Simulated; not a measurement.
# Ga: what a guessed cell relaxes into, part 2 of 2

Aim: relax a trial structure of Ga and see where it ends.

DFT PBE, scalar-relativistic, plane waves, PAW. Earlier steps stand in the parts before.

### 4 Relaxation on the finer mesh

The end of the coarse run is the new start.

The input, input.yaml:

```yaml
crystal:
  lattice:
    - [4.3150070414, 2.835e-07, 0.0]
    - [-2.1575037662, 3.7369055736, 0.0]
    - [0.0, 0.0, 23.8]
  atoms:
    - { symbol: Ga, position: [0.3333333333, 0.6666666667, 0.2941176471] }
    - { symbol: Ga, position: [0.6666666667, 0.3333333333, 0.2941176471] }
  periodic: [true, true, false]
basis:
  ecutwfc: 420
kpoints:
  mp_grid: { grid: [18, 18, 1] }
hamiltonian:
  xc: pbe
scf:
  occupations: { method: gaussian, width: 0.1 }
output:
  forces: true
  stress: true
  eigenvalues: true
  write_density: true
  write_potential: true
  elf: true
  volumetric_format: npy
relax:
  adjacent_minimum: "off"
  f_tol: 0.01
  max_steps: 80
  cell: { stress_2d_tol: 0.02 }
```

Command:

```sh
> dft run input.yaml --threads 1 --pin off --max-ram 2048MiB --backend cpu --events-out ev --progress --plain --runs-dir out
```

The log of the run, shortened:

```text
Warning: RAYON_NUM_THREADS=1 ignored (pool sized by the plan → 1); use --threads N
[...]
Pseudopotentials: kind: paw
Pseudopotential: Ga, paw, valence charge 13, recommended cutoff 420 eV (normal), Ga.paw
Functional definition: PBE
[...]
Crystal: 2 atoms, lattice volume = 383.770 Å³
Basis set: ecut = 420 eV, 7501 PW (Γ), exchange–correlation on 60×60×320 points (8 copies of the dense FFT grid, shifted against one another)
Bands: 17, of which v1, the nominal top of the filled ones, is band 13 counted from 1 (12 counted from 0)
Symmetry: 24 space group operations
Space group: P6/mmm (ITA 191), of the structure as read, at distance tolerance 7.3e-5 Å
k-points: 37 of 324
[...]
SCF iter   1: F=—  HF=-7564.781940 eV  |F-HF|=—  |Δ(HF+E_count)|=         —  Δρ=7.60e-4  dr2=7.11e-3  ethr=1.77e-3  ⟨swp⟩=7.4  Hψ=3635  notcnv=0
[...]
        0.000000       0.000000      -0.000000
  P = ½ c Tr σ = -0.0000 N/m
--- Band table (eV; the first three rows and the last of 37) ---
  k-point 0: bands = ["-19.0527", "-18.9275", "-18.9275", "-18.8669", "-18.8669", "-18.7159", "-18.7145", "-18.7145", "-18.6882", "-18.6882", "-12.4053", "-5.1573", "-2.9446", "-2.9446", "-2.5957", "-0.8738", "-0.1519"]
[...]
  ° read free of the cell's end (the report's vacuum.weakly_bound_levels)
--- Relaxed structure (3 steps of the walk, 3 accepted, 1 SCFs on fresh bases) ---
  F+E_penalty+E_count = -7564.77977386 eV   max|allowed force component| = 1.203e-16 eV/Å   (the final SCF, on the basis selected at the relaxed cell)
  cell:  # Å, volume = 386.5246 Å³
    - [4.3304673368321165, 2.845052093129953e-7, 1.4839024457465394e-98]
    - [-2.165233914804797, 3.7502945817027524, -3.339168409956121e-99]
    - [8.184662767235765e-98, 2.598733026148461e-98, 23.8]
  atoms:
    - { symbol: Ga, position: [0.33333333333333337, 0.6666666666666666, 0.29411764710000005] }
    - { symbol: Ga, position: [0.6666666666666667, 0.33333333333333337, 0.29411764710000005] }
```

Run time: 68 s. Hardware: 1 thread of Arm Neoverse V2, shared host; peak memory 0.61 GiB.

Step by step:

| step | energy from step 1 (eV/cell) | largest force component (eV/Å) | area (Å²) |
| --- | --- | --- | --- |
| 1 | 0.0000 | 0.0000 | 16.125 |
| 2 | -0.0002 | 0.0000 | 16.160 |
| 3 | -0.0004 | 0.0000 | 16.241 |
| 4 | -0.0004 | 0.0000 | 16.241 |

Step 1 is the start. The plane-wave basis is chosen anew at step 4, where the geometry repeats and the energy can jump.

|  | before | after |
| --- | --- | --- |
| a (Å) | 4.315 | 4.330 |
| b (Å) | 4.315 | 4.330 |
| γ (°) | 120.0 | 120.0 |
| area (Å²/atom) | 8.06 | 8.12 |
| thickness between outermost nuclei (Å) | 0.00 | 0.00 |
| shortest distance (Å) | 2.491 | 2.500 |
| layer group | p6/mmm (No. 80) | p6/mmm (No. 80) |

Density in a lattice plane of the grid's cell (edges 4.33 and 4.33 Å, at 0.294 of the third edge), which holds Ga.

Ten even steps from '0' (0.02 e/Å³) to '9' (41.17 e/Å³):
```
000000000000000000000000
000000000000000000000000
000000000000000000000000
000000000110000000000000
000000013431000000000000
000000258841000000000000
000001489620000000000000
000001354200000000000000
000000111000000000000000
000000000000000000000000
000000000000000011100000
000000000000000245310000
000000000000002698410000
000000000000014885200000
000000000000013431000000
000000000000001100000000
000000000000000000000000
000000000000000000000000
000000000000000000000000
000000000000000000000000
```
Columns run along the first of these edges and rows up along the second, over one cell in 24 and 20 even steps from the bottom left corner. Atoms in the plane (fractional): Ga at (0.33, 0.67), Ga at (0.67, 0.33).

ELF in the same plane.

Ten even steps from ' ' (0.03) to '@' (0.62):
```
    ..::--++##%%%%%%########%%%%%%##++--..      
  ..::--++******++++++++++++********==--..      
..::==++**++++++====----==++++++****==--::......
==++****++++==--::....::--==++++****++==--::::--
**####**++==::..      ..::==++**####**++======++
%%%%**++==::....--..  ..--==++##%%%%##********##
@@%%**++--..  ..--..  ::==++##@@%%##********##%%
@@%%**==::..        ::==++##@@%%##**++++++++**%%
@@%%**==--..    ..::==++##@@%%**++++======++**%%
@@%%**++==--::----==**%%@@%%**==----::--==++**%%
@@%%**++======++++**%%@@##++==::..    ..--==**%%
@@%%**++++++++**##%%@@##++==::        ..::==**%%
@@%%##********##%%@@##++==::  ..--..  ..--++**%%
%%##********##%%%%##++==--..  ..--....::==++**%%
**++======++**####**++==::..      ..::==++**####
==--::::--==++****++++==--::....::--==++++****++
........::--==****++++++==----====++++++**++==::
        ..--==********++++++++++++******++--::..
        ..--++##%%%%%%########%%%%%%##++--::..  
      ..::==**##@@@@@@@@@@@@@@@@@@##**==::..    
```
Columns run along the first of these edges and rows up along the second, over one cell in 24 and 20 even steps from the bottom left corner. Atoms in the plane (fractional): Ga at (0.33, 0.67), Ga at (0.67, 0.33).

Both are smooth fields of the valence electrons: close to the nuclei they are not physical.

Outside the cores ELF peaks at 0.62 on the Ga–Ga line, 1.3 Å from Ga; 0.62 between the atoms, 1.3 Å from Ga.

### 5 Changing settings: xc revpbe

The input, input.yaml:

```yaml
crystal:
  lattice:
    - [4.3304673368, 2.845e-07, 0.0]
    - [-2.1652339148, 3.7502945817, 0.0]
    - [0.0, 0.0, 23.8]
  atoms:
    - { symbol: Ga, position: [0.3333333333, 0.6666666667, 0.2941176471] }
    - { symbol: Ga, position: [0.6666666667, 0.3333333333, 0.2941176471] }
  periodic: [true, true, false]
basis:
  ecutwfc: 420
kpoints:
  mp_grid: { grid: [18, 18, 1] }
hamiltonian:
  xc: revpbe
scf:
  occupations: { method: gaussian, width: 0.1 }
output:
  forces: true
  eigenvalues: true
  stress: true
```

Command:

```sh
> dft run input.yaml --threads 1 --pin off --max-ram 2048MiB --backend cpu --events-out ev --progress --plain --runs-dir out
```

The log of the run, shortened:

```text
Warning: RAYON_NUM_THREADS=1 ignored (pool sized by the plan → 1); use --threads N
[...]
Pseudopotentials: kind: paw
Pseudopotential: Ga, paw, valence charge 13, recommended cutoff 420 eV (normal), Ga.paw
Functional definition: revPBE
[...]
Crystal: 2 atoms, lattice volume = 386.525 Å³
Basis set: ecut = 420 eV, 7609 PW (Γ), exchange–correlation on 60×60×320 points (8 copies of the dense FFT grid, shifted against one another)
Bands: 17, of which v1, the nominal top of the filled ones, is band 13 counted from 1 (12 counted from 0)
Symmetry: 24 space group operations
Space group: P6/mmm (ITA 191), of the structure as read, at distance tolerance 7.3e-5 Å
k-points: 37 of 324
[...]
SCF iter   1: F=—  HF=-7572.896591 eV  |F-HF|=—  |Δ(HF+E_count)|=         —  Δρ=1.06e-3  dr2=1.05e-2  ethr=1.77e-3  ⟨swp⟩=7.3  Hψ=3597  notcnv=0
[...]
SCF iter   7: F=-7572.893527 eV  HF=-7572.893527 eV  |F-HF|=5.10e-9  |Δ(HF+E_count)|=   2.30e-7  Δρ=1.18e-6  dr2=4.46e-9  ethr=3.85e-10  ⟨swp⟩=11.8  Hψ=3800  notcnv=0
[...]
SCF converged after 7 iterations
Free energy (F): -7572.893527 eV
[...]
E sigma→0 (E₀):  -7572.888947 eV
Entropy (-TS):   -0.009160 eV (-4.580 meV/atom)
Fermi energy:    -4.102546 eV
[...]
--- Forces (eV/Å), atoms counted from 1 ---
  atom   1  Ga     0.00000000     0.00000000     0.00000000
  atom   2  Ga    -0.00000000     0.00000000     0.00000000
[...]
--- 2D stress c σ (N/m, compression-positive) ---
        0.439663      -0.000000       0.000000
       -0.000000       0.439663       0.000000
        0.000000       0.000000       0.000000
  P = ½ c Tr σ = 0.4397 N/m
--- Band table (eV; the first three rows and the last of 37) ---
  k-point 0: bands = ["-18.9291", "-18.8033", "-18.8033", "-18.7377", "-18.7377", "-18.5935", "-18.5904", "-18.5904", "-18.5597", "-18.5597", "-12.2718", "-5.0212", "-2.8301", "-2.8301", "-2.4206", "-0.8109", "-0.2004"]
[...]
  ° read free of the cell's end (the report's vacuum.weakly_bound_levels)
```

Wall time 14 s (1 thread of Arm Neoverse V2, shared host); peak memory 0.57 GiB.

| run | ending | energy change | gap (eV) | force (eV/Å) | cycles | time |
| --- | --- | --- | --- | --- | --- | --- |
| step 4 | converged | - | 0.00 | 0.00 | - | 68 s |
| variant | converged | not comparable | 0.00 | 0.00 | 7 | 14 s |


### 6 Summary of results

What follows sums up all 2 parts. Changes of volume or cell count from the first structure of part 1.

| quantity | value |
| --- | --- |
| symmetry at the end (tolerance 0.05 Å) | layer group p6/mmm (No. 80) |
| relaxed cell | a = 4.330 Å, b = 4.330 Å, γ = 120.0° |
| area | 8.12 Å²/atom |
| thickness between outermost nuclei | 0.00 Å |
| energy over the standard state | +0.63 eV/atom |
| gap on the mesh | none (metal) |

The layer group p6/mmm (No. 80) is kept, and the area per atom shrinks by 2.9 % from the first guess. It lies above the element's standard state, so it is metastable at best. No finished test with a distortion of lower symmetry is shown, so the end may be a saddle point.
